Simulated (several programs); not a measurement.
Al4Bi3Sb (ordering on zincblende) from semi-empirical methods to plane-wave DFT

An ordered 8-atom cell of Al4Bi3Sb on the zincblende lattice (P-4m2), relaxed with r2SCAN in the unnamed code, was computed with several methods. It is tetragonal, P-4m2 (No. 115); conventional cell a = 4.470 Å, c = 12.611 Å, 31.50 Å³ an atom. Around Sb lie 4 Al at 2.70 Å; around Al lie 2 Sb at 2.70 Å and 2 Bi at 2.75 Å; around Bi lie 4 Al at 2.75 Å; around Al lie 4 Bi at 2.75 Å. Spin-unpolarised throughout. Whether this structure exists isn't addressed.

```cif
data_structure
_symmetry_space_group_name_H-M 'P-4m2'
_symmetry_Int_Tables_number 115
_cell_length_a 4.4705
_cell_length_b 4.4705
_cell_length_c 12.6109
_cell_angle_alpha 90.000
_cell_angle_beta 90.000
_cell_angle_gamma 90.000
_cell_volume 252.03
loop_
_atom_site_label
_atom_site_type_symbol
_atom_site_symmetry_multiplicity
_atom_site_Wyckoff_symbol
_atom_site_fract_x
_atom_site_fract_y
_atom_site_fract_z
_atom_site_occupancy
Sb1 Sb 1 a 0.00000 0.00000 0.00000 1
Al1 Al 2 g 0.00000 0.50000 0.88008 1
Bi1 Bi 2 f 0.50000 0.50000 0.75340 1
Al2 Al 2 g 0.50000 0.00000 0.62681 1
Bi2 Bi 1 d 0.00000 0.00000 0.50000 1
```

Gaps and times are for a single point on this cell; volume and bulk modulus come from each method's own relaxation or energy curve at fixed shape, which is too stiff where a cell has free coordinates or axes. Times are rough, from shared hosts (Arm Neoverse V1; NVIDIA H100 80GB HBM3), and each method has its own mesh and cell size. A dagger marks a closed or tiny gap in a crystal that DFT finds insulating: a failure of the method or a wrong SCF state. A double dagger marks a value from a curve with shape and coordinates held. PM7 (MOPAC): levels, charges or heat of formation failed a check of plausibility, so no values are given. PM6 (MOPAC), PM7 (MOPAC), GFN1-xTB (tblite) treat a cluster of cells at its zone centre, which samples few k points: where these miss a band edge, the gap comes out too large for that reason alone. Gaps from k meshes are read at a limited set of points (mesh, symmetry points, PBE's band edges), so each method's own least gap may be somewhat smaller. xTB and the PM methods were fitted mostly to molecules, and can miss a solid's gap by electronvolts. Minimal bases can be far off for gaps. Times of the plane-wave rungs are withheld (a dash), since they come from other jobs, hosts and meshes; the meshes of hybrids and Hartree-Fock don't converge their gaps to the digits shown. GLLB-SC's gap includes the derivative discontinuity. d marks a direct gap, i an indirect one (no mark: not told apart), a dash a value that wasn't computed or didn't pass its checks.

```tsv
method	kind	gap (eV)	own volume (Å³/atom)	bulk modulus (GPa)	atoms computed	processor time
GFN1-xTB (tblite)	tight binding	0.00†	34.27‡	37‡	cluster	–
PM6 (MOPAC)	semi-empirical	2.65	–	–	cluster	–
light PBE (260 eV, its own mesh)	light plane-wave	0.03 d	–	–	8	4.7 s
PBE+SOC	semilocal	0.04 d	–	–	8	–
PBE/SZV (CP2K)	small basis	0.31 d	32.87‡	45‡	8	–
PBE	semilocal	0.09 d	32.48	40‡	8	–
PBE/DZVP (CP2K)	small basis	0.20 d	32.52‡	41‡	8	–
PM7 (MOPAC)	semi-empirical	–	–	–	cluster	–
r2SCAN	semilocal	0.54 d	31.50	47‡	8	–
HSE06	hybrid	0.70 d	–	–	8	–
GLLB-SC (GPAW)	model potential	0.76	–	–	8	–
```

Against HSE06 (0.70 eV) and with closed or daggered gaps left aside, the nearest gap at the points sampled is that of GLLB-SC (GPAW) (+0.06 eV) and the farthest that of PM6 (MOPAC) (+1.95 eV). HSE06 is only a yardstick of convenience, and nearness to it can be luck.

Volumes against r2SCAN's: PBE +3.1 %.

Runs without a result: GFN2-xTB (tblite) (single point).

Only the rows marked +SOC include spin-orbit coupling.
